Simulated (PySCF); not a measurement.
**C₇H₉S+: runs on many settings**

Aim: see how C₇H₉S+ (`CSC1=CC=CC[CH+]1`) answers to the choice of functional, basis, grid and SCF options, and what happens with inputs that are wrong on purpose.

The runs use PySCF 2.14.0, with density-fitted response routines of our own; the level of theory stands in each step. All values are computed, except where a source is named. Atoms are numbered from 0 throughout.

## (1) Starting geometry

17 atoms, charge 1, multiplicity 1; geometry from: GFN2-xTB.

Bonds of the start (Å): C0–S1 1.81, S1–C2 1.75, C2–C3 1.42, C3–C4 1.39, C4–C5 1.37, C5–C6 1.46, C6–C7 1.45, C7–C2 1.38, C0–H8 1.09, C0–H9 1.09, C0–H10 1.09, C3–H11 1.08, C4–H12 1.08, C5–H13 1.08, C6–H14 1.10, C6–H15 1.10, C7–H16 1.08.

## (2) J couplings: PBE0/def2-SVP

The job: settings as JSON, then the geometry in Å.

```
{"job": {"kind": "j", "xc": "PBE0", "basis": "def2-SVP", "scf": {"damp": 0.1}}, "charge": 1, "multiplicity": 1}
C      3.102770    -0.016543    -0.074695
S      1.891256     1.285343    -0.411934
C      0.348410     0.517260    -0.137275
C      0.174066    -0.821827     0.287701
C     -1.088700    -1.373390     0.477233
C     -2.223039    -0.630067     0.265406
C     -2.120820     0.758746    -0.163800
C     -0.780210     1.285455    -0.354518
H      3.047730    -0.322773     0.965978
H      4.071908     0.436144    -0.266633
H      2.954730    -0.851810    -0.753112
H      1.039682    -1.438792     0.471597
H     -1.164781    -2.401987     0.796121
H     -3.203268    -1.055637     0.412864
H     -2.712878     0.918945    -1.080856
H     -2.674363     1.411942     0.532222
H     -0.669492     2.311021    -0.677284
```

Level: PBE0/def2-SVP indirect spin-spin coupling, non-relativistic, gas phase.

Started as:

```bash
$ OMP_NUM_THREADS=1 python probes_run.py task.json out
```

The driver reads the jobs from task.json and runs them one after another.

What it wrote:

```text
damping 0.10 in the first 6 cycles
final grid: 138552 points
cycle   1  E = -669.2452320879  dE =  1.408e+00  |g| = 2.361e-01  |ddm| = 4.654e+00
cycle   2  E = -669.2510954747  dE = -5.863e-03  |g| = 2.173e-01  |ddm| = 7.493e-01
cycle   3  E = -669.2436336851  dE =  7.462e-03  |g| = 2.737e-01  |ddm| = 6.003e-01
cycle   4  E = -669.2198691711  dE =  2.376e-02  |g| = 3.955e-01  |ddm| = 7.775e-01
cycle   5  E = -669.1562451673  dE =  6.362e-02  |g| = 6.037e-01  |ddm| = 1.153e+00
cycle   6  E = -668.7179596066  dE =  4.383e-01  |g| = 1.356e+00  |ddm| = 2.201e+00
cycle   7  E = -666.7820159088  dE =  1.936e+00  |g| = 2.740e+00  |ddm| = 4.556e+00
cycle   8  E = -669.2213783289  dE = -2.439e+00  |g| = 3.594e-01  |ddm| = 3.566e+00
cycle   9  E = -669.2279253276  dE = -6.547e-03  |g| = 3.500e-01  |ddm| = 8.956e-01
cycle  10  E = -669.2625110984  dE = -3.459e-02  |g| = 8.414e-02  |ddm| = 4.292e-01
cycle  11  E = -669.2645895317  dE = -2.078e-03  |g| = 2.557e-02  |ddm| = 1.274e-01
cycle  12  E = -669.2647420835  dE = -1.526e-04  |g| = 1.213e-02  |ddm| = 3.642e-02
cycle  13  E = -669.2647807600  dE = -3.868e-05  |g| = 3.694e-03  |ddm| = 1.322e-02
cycle  14  E = -669.2647844736  dE = -3.714e-06  |g| = 1.021e-03  |ddm| = 5.290e-03
cycle  15  E = -669.2647847387  dE = -2.651e-07  |g| = 3.120e-04  |ddm| = 1.319e-03
cycle  16  E = -669.2647847658  dE = -2.710e-08  |g| = 5.213e-05  |ddm| = 4.320e-04
cycle  17  E = -669.2647847669  dE = -1.054e-09  |g| = 2.571e-05  |ddm| = 1.004e-04
cycle  18  E = -669.2647847672  dE = -3.174e-10  |g| = 9.123e-06  |ddm| = 6.185e-05
converged SCF energy = -669.2647847672

Indirect spin-spin couplings (Hz)
  i      j    bonds     total        FC       PSO       DSO        SD
  0 C    1 S    1    -10.204   -10.930     0.693     0.033         -
  0 C    2 C    2     -5.730    -5.548    -0.196     0.014         -
  0 C    3 C    3     -3.584    -3.393    -0.241     0.051         -
  0 C    4 C    4      8.666     8.679     0.015    -0.028         -
  0 C    5 C    5    -14.809   -14.797     0.031    -0.043         -
  0 C    6 C    4     -0.297    -0.295     0.051    -0.053         -
  0 C    7 C    3     23.441    23.458     0.058    -0.076         -
  0 C    8 H    1    186.085   184.886     0.469     0.730         -
  0 C    9 H    1    193.924   192.828     0.413     0.683         -
  0 C   10 H    1    185.519   184.314     0.472     0.733         -
  0 C   11 H    4      3.754     3.547    -0.249     0.455         -
  0 C   12 H    5     -1.122    -1.100     0.085    -0.108         -
  0 C   13 H    6      4.978     5.054     0.131    -0.207         -
  0 C   14 H    5      5.326     5.419     0.125    -0.217         -
  0 C   15 H    5      5.523     5.617     0.126    -0.220         -
  0 C   16 H    4     -6.006    -5.789     0.119    -0.336         -
  1 S    2 C    1    -10.808    -7.113    -3.751     0.055         -
  1 S    3 C    2     24.861    26.258    -1.395    -0.002         -
  1 S    4 C    3    -19.625   -19.829     0.222    -0.017         -
  1 S    5 C    4     36.855    36.956    -0.084    -0.016         -
  1 S    6 C    3      4.972     4.882     0.105    -0.015         -
  1 S    7 C    2    -35.885   -35.833    -0.054     0.002         -
  1 S    8 H    2     -6.367    -6.429     0.111    -0.050         -
  1 S    9 H    2      5.702     5.308     0.430    -0.036         -
  1 S   10 H    2     -6.404    -6.484     0.129    -0.049         -
  1 S   11 H    3     -9.518    -9.392    -0.127     0.001         -
  1 S   12 H    4      2.866     2.819     0.128    -0.081         -
  1 S   13 H    5    -12.473   -12.418     0.028    -0.083         -
  1 S   14 H    4    -13.657   -13.659     0.064    -0.062         -
  1 S   15 H    4    -14.247   -14.246     0.062    -0.062         -
  1 S   16 H    3     15.945    15.960    -0.054     0.039         -
  2 C    3 C    1     49.568    54.739    -5.473     0.302         -
  2 C    4 C    2     59.407    59.244     0.144     0.019         -
  2 C    5 C    3   -112.994  -113.272     0.255     0.023         -
  2 C    6 C    2    -12.721   -12.511    -0.232     0.022         -
  2 C    7 C    1    312.318   319.198    -7.169     0.289         -
  2 C    8 H    3     21.359    21.457    -0.190     0.092         -
  2 C    9 H    3     13.116    13.462     0.074    -0.420         -
  2 C   10 H    3     21.897    21.978    -0.193     0.112         -
  2 C   11 H    2     28.908    29.800    -0.814    -0.078         -
  2 C   12 H    3     -1.124    -0.957     0.226    -0.393         -
  2 C   13 H    4     41.086    41.171     0.266    -0.351         -
  2 C   14 H    3     43.561    43.699     0.122    -0.260         -
  2 C   15 H    3     45.315    45.452     0.119    -0.256         -
  2 C   16 H    2    -55.964   -54.714    -1.108    -0.141         -
  3 C    4 C    1    348.303   354.232    -6.166     0.236         -
  3 C    5 C    2   -393.158  -394.769     1.623    -0.013         -
  3 C    6 C    3    -24.969   -25.193     0.211     0.014         -
  3 C    7 C    2    488.413   486.660     1.740     0.012         -
  3 C    8 H    4     63.413    63.395    -0.246     0.264         -
  3 C    9 H    4      0.575     0.808     0.028    -0.261         -
  3 C   10 H    4     63.707    63.677    -0.248     0.278         -
  3 C   11 H    1    336.872   336.921    -1.004     0.955         -
  3 C   12 H    2    -30.048   -28.808    -0.944    -0.296         -
  3 C   13 H    3    140.131   140.234     0.379    -0.483         -
  3 C   14 H    4    151.560   151.661     0.183    -0.284         -
  3 C   15 H    4    157.830   157.931     0.178    -0.278         -
  3 C   16 H    3   -154.045  -154.018     0.433    -0.459         -
  4 C    5 C    1    431.833   439.198    -7.578     0.214         -
  4 C    6 C    2     21.240    21.479    -0.232    -0.006         -
  4 C    7 C    3   -336.845  -337.088     0.233     0.010         -
  4 C    8 H    5    -44.908   -44.901     0.042    -0.050         -
  4 C    9 H    5      0.242     0.338     0.153    -0.248         -
  4 C   10 H    5    -45.091   -45.089     0.039    -0.041         -
  4 C   11 H    2    -73.352   -72.213    -0.887    -0.252         -
  4 C   12 H    1    263.130   262.520    -0.259     0.870         -
  4 C   13 H    2    -97.315   -95.871    -1.068    -0.375         -
  4 C   14 H    3   -102.531  -102.326     0.149    -0.355         -
  4 C   15 H    3   -107.066  -106.863     0.147    -0.350         -
  4 C   16 H    4    113.236   113.367     0.278    -0.409         -
  5 C    6 C    1     58.384    61.852    -3.698     0.230         -
  5 C    7 C    2    665.554   667.586    -2.042     0.010         -
  5 C    8 H    6     86.118    86.191     0.060    -0.134         -
  5 C    9 H    6     -0.572    -0.462     0.124    -0.235         -
  5 C   10 H    6     86.497    86.568     0.057    -0.128         -
  5 C   11 H    3    143.585   143.664     0.396    -0.475         -
  5 C   12 H    2    -43.196   -41.724    -1.088    -0.384         -
  5 C   13 H    1    431.831   432.041    -0.983     0.773         -
  5 C   14 H    2    191.521   191.757    -0.116    -0.119         -
  5 C   15 H    2    199.774   199.994    -0.103    -0.116         -
  5 C   16 H    3   -214.340  -213.848    -0.052    -0.440         -
  6 C    7 C    1    166.410   169.994    -3.827     0.243         -
  6 C    8 H    5      7.067     7.140     0.092    -0.164         -
  6 C    9 H    5      0.407     0.516     0.138    -0.247         -
  6 C   10 H    5      7.117     7.187     0.088    -0.159         -
  6 C   11 H    4     11.972    12.068     0.289    -0.385         -
  6 C   12 H    3      4.536     4.781     0.226    -0.471         -
  6 C   13 H    2     18.784    19.384    -0.321    -0.278         -
  6 C   14 H    1    170.564   168.844     0.771     0.949         -
  6 C   15 H    1    170.495   168.764     0.781     0.950         -
  6 C   16 H    2    -17.115   -16.543    -0.341    -0.231         -
  7 C    8 H    4   -106.932  -106.817     0.113    -0.228         -
  7 C    9 H    4      0.984     1.135     0.189    -0.340         -
  7 C   10 H    4   -107.486  -107.375     0.107    -0.218         -
  7 C   11 H    3   -165.352  -165.352     0.457    -0.457         -
  7 C   12 H    4     48.753    48.901     0.257    -0.405         -
  7 C   13 H    3   -222.125  -221.640    -0.043    -0.442         -
  7 C   14 H    2   -245.065  -244.828    -0.167    -0.071         -
  7 C   15 H    2   -255.660  -255.438    -0.155    -0.068         -
  7 C   16 H    1    517.669   517.765    -1.006     0.910         -
  8 H    9 H    2    -13.808   -13.477     2.167    -2.498         -
  8 H   10 H    2    -22.888   -22.509     2.221    -2.601         -
  8 H   11 H    5    -21.471   -22.416    -1.500     2.445         -
  8 H   12 H    6      6.572     6.577     0.149    -0.155         -
  8 H   13 H    7    -29.494   -29.250     0.446    -0.690         -
  8 H   14 H    6    -31.720   -31.388     0.541    -0.874         -
  8 H   15 H    6    -32.968   -32.721     0.361    -0.608         -
  8 H   16 H    5     34.280    34.840     0.556    -1.116         -
  9 H   10 H    2    -13.859   -13.529     2.160    -2.490         -
  9 H   11 H    5     -0.349    -0.094     0.619    -0.874         -
  9 H   12 H    6     -0.267     0.022     0.565    -0.854         -
  9 H   16 H    5     -0.680    -0.059     0.513    -1.134         -
 10 H   11 H    5    -21.569   -22.515    -1.486     2.433         -
 10 H   12 H    6      6.595     6.595     0.138    -0.137         -
 10 H   13 H    7    -29.619   -29.380     0.439    -0.678         -
 10 H   14 H    6    -31.724   -31.485     0.348    -0.587         -
 10 H   15 H    6    -33.195   -32.866     0.540    -0.869         -
 10 H   16 H    5     34.464    35.012     0.544    -1.091         -
 11 H   12 H    3     15.739    15.758     0.092    -0.111         -
 11 H   13 H    4    -46.081   -45.480     1.151    -1.752         -
 11 H   14 H    5    -53.665   -53.128     1.047    -1.584         -
 11 H   15 H    5    -55.844   -55.309     1.037    -1.572         -
 11 H   16 H    4     57.050    57.748     1.200    -1.898         -
 12 H   13 H    3     19.242    19.500     0.250    -0.507         -
 12 H   14 H    4     14.534    15.098     1.109    -1.673         -
 12 H   15 H    4     15.205    15.769     1.106    -1.669         -
 12 H   16 H    5    -16.693   -16.083     1.185    -1.795         -
 13 H   14 H    3    -65.310   -65.188     0.461    -0.582         -
 13 H   15 H    3    -68.193   -68.068     0.471    -0.596         -
 13 H   16 H    4     75.694    76.230     1.219    -1.755         -
 14 H   15 H    2    -99.193   -99.215     1.434    -1.411         -
 14 H   16 H    3     80.540    80.545     0.382    -0.386         -
 15 H   16 H    3     83.960    83.969     0.393    -0.402         -
```

It took 31 s on 1 thread of Arm Neoverse V2, shared host; peak memory 0.87 GiB.

A normal end doesn't make this result sound: the reference is near a triplet instability, so Fermi-contact and spin-dipole terms are unreliable.

## (3) J couplings: LDA/cc-pVDZ

The job, as its differences from that of step 2:

```diff
@@ -1,2 +1,2 @@
-{"job": {"kind": "j", "xc": "PBE0", "basis": "def2-SVP", "scf": {"damp": 0.1}}, "charge": 1, "multiplicity": 1}
+{"job": {"kind": "j", "xc": "LDA", "basis": "cc-pVDZ", "scf": {"aux": "sto-3g", "max_cycle": 82}}, "charge": 1, "multiplicity": 1}
 C      3.102770    -0.016543    -0.074695
```

With the program's defaults for keys left out, this is: LDA/cc-pVDZ indirect spin-spin coupling, non-relativistic, gas phase.

What it wrote:

```text
final grid: 138552 points
cycle   1  E = -673.1433531156  dE =  7.573e-01  |g| = 3.563e-01  |ddm| = 8.973e+00
cycle   2  E = -672.5350598377  dE =  6.083e-01  |g| = 1.120e+00  |ddm| = 3.435e+00
cycle   3  E = -673.1436069228  dE = -6.085e-01  |g| = 3.457e-01  |ddm| = 3.408e+00
cycle   4  E = -673.1723110163  dE = -2.870e-02  |g| = 2.218e-01  |ddm| = 9.704e-01
cycle   5  E = -673.1795779934  dE = -7.267e-03  |g| = 1.636e-01  |ddm| = 6.936e-01
cycle   6  E = -673.1871298091  dE = -7.552e-03  |g| = 7.195e-02  |ddm| = 3.929e-01
cycle   7  E = -673.1884314777  dE = -1.302e-03  |g| = 3.738e-02  |ddm| = 1.438e-01
cycle   8  E = -673.1888325207  dE = -4.010e-04  |g| = 1.476e-02  |ddm| = 8.529e-02
cycle   9  E = -673.1889018772  dE = -6.936e-05  |g| = 3.208e-03  |ddm| = 3.350e-02
cycle  10  E = -673.1889041578  dE = -2.281e-06  |g| = 1.769e-03  |ddm| = 8.458e-03
cycle  11  E = -673.1889050159  dE = -8.581e-07  |g| = 3.056e-04  |ddm| = 3.274e-03
cycle  12  E = -673.1889050454  dE = -2.954e-08  |g| = 7.737e-05  |ddm| = 7.177e-04
cycle  13  E = -673.1889050470  dE = -1.558e-09  |g| = 2.974e-05  |ddm| = 1.977e-04
cycle  14  E = -673.1889050472  dE = -2.078e-10  |g| = 1.462e-05  |ddm| = 7.630e-05
converged SCF energy = -673.1889050472

Indirect spin-spin couplings (Hz)
  i      j    bonds     total        FC       PSO       DSO        SD
  0 C    1 S    1     -7.686    -7.491    -0.229     0.034         -
  0 C    2 C    2     -0.361    -0.290    -0.084     0.013         -
  0 C    3 C    3      1.587     1.635    -0.099     0.052         -
  0 C    4 C    4      0.366     0.376     0.018    -0.028         -
  0 C    7 C    3      1.427     1.452     0.051    -0.075         -
  0 C    8 H    1    134.637   134.012    -0.000     0.626         -
  0 C    9 H    1    134.331   133.718     0.016     0.597         -
  0 C   10 H    1    134.176   133.546     0.001     0.630         -
  0 C   11 H    4      0.372     0.147    -0.242     0.467         -
  0 C   16 H    4     -0.320    -0.107     0.125    -0.339         -
  1 S    2 C    1    -15.852   -13.574    -2.334     0.055         -
  1 S    3 C    2     -1.232    -0.409    -0.822    -0.001         -
  1 S    4 C    3     -0.418    -0.510     0.109    -0.017         -
  1 S    6 C    3      0.818     0.800     0.033    -0.015         -
  1 S    7 C    2      4.415     4.559    -0.147     0.003         -
  1 S    8 H    2     -0.738    -0.637    -0.048    -0.052         -
  1 S    9 H    2      7.370     7.198     0.214    -0.041         -
  1 S   10 H    2     -0.775    -0.678    -0.045    -0.052         -
  1 S   11 H    3     -0.313    -0.204    -0.110     0.001         -
  1 S   16 H    3      0.592     0.603    -0.048     0.038         -
  2 C    3 C    1     51.190    54.768    -3.882     0.304         -
  2 C    4 C    2      4.045     4.008     0.017     0.020         -
  2 C    5 C    3     -0.811    -0.883     0.049     0.023         -
  2 C    6 C    2      5.032     5.127    -0.117     0.022         -
  2 C    7 C    1     53.913    59.248    -5.629     0.294         -
  2 C    8 H    3      0.349     0.402    -0.135     0.081         -
  2 C    9 H    3      5.728     6.037     0.119    -0.428         -
  2 C   10 H    3      0.488     0.527    -0.141     0.102         -
  2 C   11 H    2      2.036     2.751    -0.613    -0.103         -
  2 C   12 H    3      3.276     3.440     0.238    -0.401         -
  2 C   13 H    4     -0.224    -0.087     0.220    -0.358         -
  2 C   14 H    3      2.318     2.411     0.167    -0.261         -
  2 C   15 H    3      2.256     2.348     0.165    -0.257         -
  2 C   16 H    2      0.888     1.969    -0.917    -0.164         -
  3 C    4 C    1     60.141    64.187    -4.279     0.232         -
  3 C    5 C    2      5.941     5.393     0.564    -0.015         -
  3 C    6 C    3     -0.901    -0.874    -0.040     0.012         -
  3 C    7 C    2      6.387     5.873     0.503     0.011         -
  3 C    8 H    4      0.297     0.253    -0.214     0.258         -
  3 C   10 H    4      0.317     0.262    -0.218     0.273         -
  3 C   11 H    1    144.353   144.415    -0.872     0.810         -
  3 C   12 H    2      1.660     2.606    -0.619    -0.328         -
  3 C   13 H    3      4.807     4.957     0.346    -0.496         -
  3 C   14 H    4      3.469     3.592     0.165    -0.289         -
  3 C   15 H    4      3.585     3.707     0.162    -0.283         -
  3 C   16 H    3      2.538     2.668     0.342    -0.471         -
  4 C    5 C    1     59.247    64.937    -5.900     0.210         -
  4 C    6 C    2      5.842     5.956    -0.106    -0.008         -
  4 C    7 C    3     -0.975    -1.018     0.035     0.008         -
  4 C    8 H    5     -0.354    -0.344     0.040    -0.050         -
  4 C    9 H    5     -0.165    -0.069     0.154    -0.249         -
  4 C   10 H    5     -0.353    -0.347     0.035    -0.042         -
  4 C   11 H    2      0.515     1.409    -0.617    -0.278         -
  4 C   12 H    1    149.613   148.997    -0.115     0.731         -
  4 C   13 H    2     -0.160     1.121    -0.878    -0.402         -
  4 C   14 H    3      1.070     1.225     0.205    -0.360         -
  4 C   15 H    3      0.934     1.087     0.202    -0.355         -
  5 C    6 C    1     48.071    49.436    -1.591     0.227         -
  5 C    7 C    2      5.508     6.241    -0.742     0.008         -
  5 C    8 H    6      0.495     0.559     0.071    -0.135         -
  5 C   10 H    6      0.510     0.572     0.067    -0.129         -
  5 C   11 H    3      4.876     4.996     0.367    -0.488         -
  5 C   12 H    2     -0.065     1.234    -0.891    -0.408         -
  5 C   13 H    1    152.556   152.672    -0.753     0.637         -
  5 C   14 H    2      3.392     3.523    -0.004    -0.127         -
  5 C   15 H    2      3.422     3.544     0.002    -0.124         -
  5 C   16 H    3      2.280     2.617     0.113    -0.450         -
  6 C    7 C    1     48.812    50.225    -1.652     0.238         -
  6 C    9 H    5      0.269     0.375     0.142    -0.248         -
  6 C   12 H    3      3.563     3.774     0.270    -0.482         -
  6 C   13 H    2      2.607     2.913    -0.008    -0.299         -
  6 C   14 H    1    127.826   126.783     0.157     0.886         -
  6 C   15 H    1    127.448   126.400     0.160     0.888         -
  6 C   16 H    2      2.030     2.306    -0.026    -0.249         -
  7 C    8 H    4     -0.767    -0.656     0.118    -0.230         -
  7 C    9 H    4      0.412     0.560     0.194    -0.342         -
  7 C   10 H    4     -0.828    -0.720     0.112    -0.220         -
  7 C   11 H    3      2.411     2.518     0.361    -0.469         -
  7 C   12 H    4     -0.639    -0.456     0.233    -0.416         -
  7 C   13 H    3      2.273     2.616     0.111    -0.454         -
  7 C   14 H    2     -0.994    -0.883    -0.029    -0.081         -
  7 C   15 H    2     -1.219    -1.116    -0.024    -0.078         -
  7 C   16 H    1    150.633   150.648    -0.805     0.789         -
  8 H    9 H    2     -6.672    -6.277     2.209    -2.604         -
  8 H   10 H    2      2.314     2.785     2.257    -2.728         -
  8 H   11 H    5      0.455    -0.496    -1.521     2.472         -
  8 H   13 H    7     -0.638    -0.395     0.463    -0.706         -
  8 H   14 H    6     -1.021    -0.693     0.556    -0.883         -
  8 H   15 H    6     -1.034    -0.793     0.376    -0.618         -
  8 H   16 H    5     -0.209     0.353     0.578    -1.140         -
  9 H   10 H    2     -6.815    -6.422     2.202    -2.595         -
  9 H   11 H    5     -0.355    -0.100     0.610    -0.866         -
  9 H   12 H    6     -0.237     0.053     0.580    -0.870         -
  9 H   13 H    7     -0.344     0.002     0.580    -0.926         -
  9 H   14 H    6     -0.268     0.105     0.528    -0.901         -
  9 H   15 H    6     -0.305     0.071     0.535    -0.912         -
  9 H   16 H    5     -0.463     0.165     0.524    -1.152         -
 10 H   11 H    5      0.445    -0.506    -1.505     2.456         -
 10 H   13 H    7     -0.644    -0.405     0.455    -0.694         -
 10 H   14 H    6     -1.009    -0.776     0.363    -0.596         -
 10 H   15 H    6     -1.066    -0.741     0.554    -0.879         -
 10 H   16 H    5     -0.179     0.371     0.566    -1.116         -
 11 H   12 H    3      4.310     4.334     0.211    -0.236         -
 11 H   13 H    4      0.653     1.261     1.198    -1.807         -
 11 H   14 H    5     -3.712    -3.156     1.062    -1.618         -
 11 H   15 H    5     -3.791    -3.239     1.053    -1.605         -
 11 H   16 H    4      2.166     2.885     1.232    -1.951         -
 12 H   13 H    3      4.286     4.570     0.331    -0.615         -
 12 H   14 H    4     -0.366     0.201     1.144    -1.712         -
 12 H   15 H    4     -0.358     0.209     1.141    -1.708         -
 12 H   16 H    5     -0.448     0.193     1.197    -1.838         -
 13 H   14 H    3     -0.439    -0.328     0.556    -0.667         -
 13 H   15 H    3     -0.547    -0.431     0.565    -0.680         -
 13 H   16 H    4      2.552     3.113     1.244    -1.806         -
 14 H   15 H    2    -27.102   -27.032     1.399    -1.468         -
 14 H   16 H    3      3.221     3.208     0.477    -0.464         -
 15 H   16 H    3      3.275     3.268     0.487    -0.480         -
```

Run time: 8.6 s. Hardware: 1 thread of Arm Neoverse V2, shared host.

The run ended normally, but its values are not to be used for the molecule: the fitting basis sto-3g is not made for Coulomb and exchange fitting here; the reference is near a triplet instability, so Fermi-contact and spin-dipole terms are unreliable.

(Continued in part 2 of 2.)
